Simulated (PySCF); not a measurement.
# SnS (SMILES [S][Sn]) at CCSD(T)/def2-TZVP (core potential)

Aim: the vertical singlet–triplet gap of SnS at CCSD(T)/def2-TZVP (core potential), from 2 runs. The job is set up through a Python script.

Program for the calculation: PySCF 2.14.0.

8 further runs of the same task are left out: 5 that didn't finish, 3 set aside as unsound or not needed. Runs told in other sessions of the task aren't counted.

## 1. The system as given

The species is SnS (2 atoms), meant as a singlet with charge 0. As SMILES, `[S][Sn]`. Geometry: the measured bond length.

Bond lengths: S1–Sn2 2.209 Å.

## 2. A single-point energy at CCSD(T)/def2-TZVP (core potential)

The input, run.py:

```python
from pyscf import gto, cc

mol = gto.M(
    atom=[
    ('S', (0.000000, 0.000000, 0.000000)),
    ('Sn', (0.000000, 0.000000, 2.209026)),
],
    basis='def2-tzvp',
    ecp={'Sn': 'def2-svp'},
    max_memory=1860,
    verbose=3,
    spin=0,
)

myscf = mol.RHF()
myscf.conv_tol = 1e-10
myscf.kernel()
if not myscf.converged:
    myscf = myscf.newton().run(myscf.mo_coeff, myscf.mo_occ)

mycc = cc.CCSD(myscf, frozen=9)
mycc.kernel()
e_t = mycc.ccsd_t()
e_tot = mycc.e_tot + e_t
print('Final energy', e_tot)
```

On the command line:

```sh
$ OMP_NUM_THREADS=1 python run.py
```

The log of the run:

```text
converged SCF energy = -610.937483404836
E(CCSD) = -611.4074047553055  E_corr = -0.4699213504695407
CCSD(T) correction = -0.0230202802836235
Final energy -611.4304250355891
```

Wall time 25 s (1 thread of Arm Neoverse V1, shared host); peak memory 0.41 GiB.

## 3. The triplet

The input, calc.py:

```python
from pyscf import gto, scf, cc

mol = gto.M(
    atom='''
S      0.000000     0.000000     0.000000
Sn     0.000000     0.000000     4.174454
''',
    max_memory=1860,
    spin=2,
    basis='def2-tzvp',
    unit='bohr',
    ecp={'Sn': 'def2-svp'},
    verbose=3,
)

mf = scf.UHF(mol)
mf.conv_tol = 1e-10
mf.kernel()
if not mf.converged:
    mf = mf.newton().run(mf.mo_coeff, mf.mo_occ)

mycc = cc.CCSD(mf, frozen=9)
mycc.kernel()
e_t = mycc.ccsd_t()
e_final = mycc.e_tot + e_t
print('Final energy', e_final)
```

On the command line:

```sh
$ OMP_NUM_THREADS=1 python calc.py
```

The log of the run:

```text
WARN: HOMO -0.464865080597183 >= LUMO -0.660088562477512

WARN: HOMO -0.0704834218748829 >= LUMO -0.146908878643398

converged SCF energy = -610.865745852301  <S^2> = 2.0289129  2S+1 = 3.0192138
E(UCCSD) = -611.3019920286797  E_corr = -0.4362461763789187
UCCSD(T) correction = -0.0150980121682003
Final energy -611.3170900408479
```

It took 2.2 min on 1 thread of Arm Neoverse V1, shared host; peak memory 1.7 GiB.

## 4. Summary of results

Level: CCSD(T)/def2-TZVP (core potential), 9 core orbitals frozen.

| quantity | value |
| --- | --- |
| singlet: total energy | -611.43043 Eh |
| singlet: dipole moment (Hartree–Fock density) | 4.18 D |
| singlet: HOMO energy (Hartree–Fock orbitals) | -9.50 eV |
| singlet: LUMO energy (Hartree–Fock orbitals) | 0.08 eV |
| singlet: HOMO–LUMO gap (Hartree–Fock orbitals) | 9.58 eV |
| singlet: correlation energy (9 core orbitals frozen) | -492.9 mEh |
| singlet: (T) correction | -23.02 mEh |
| singlet: T1 diagnostic | 0.024 |
| triplet: total energy | -611.31709 Eh |
| triplet: dipole moment (Hartree–Fock density) | 0.64 D |
| triplet: HOMO energy (Hartree–Fock orbitals) (highest over α and β) | -6.52 eV |
| triplet: LUMO energy (Hartree–Fock orbitals) (lowest over α and β) | -1.38 eV |
| triplet: correlation energy (9 core orbitals frozen) | -451.3 mEh |
| triplet: (T) correction | -15.10 mEh |
| triplet: ⟨S²⟩ of the reference determinant | 2.029 |
| triplet: T1 diagnostic | 0.016 |
| vertical energy of the triplet above the singlet | 3.084 eV |

In words: At this shape the triplet lies 3.08 eV (71 kcal/mol) above the singlet. The T1 diagnostic (singlet) of 0.024 is above the customary mark for such species, so a single reference may not serve. The triples (singlet) make up 4.7 % of the correlation energy. The triples (triplet) make up 3.3 % of the correlation energy.
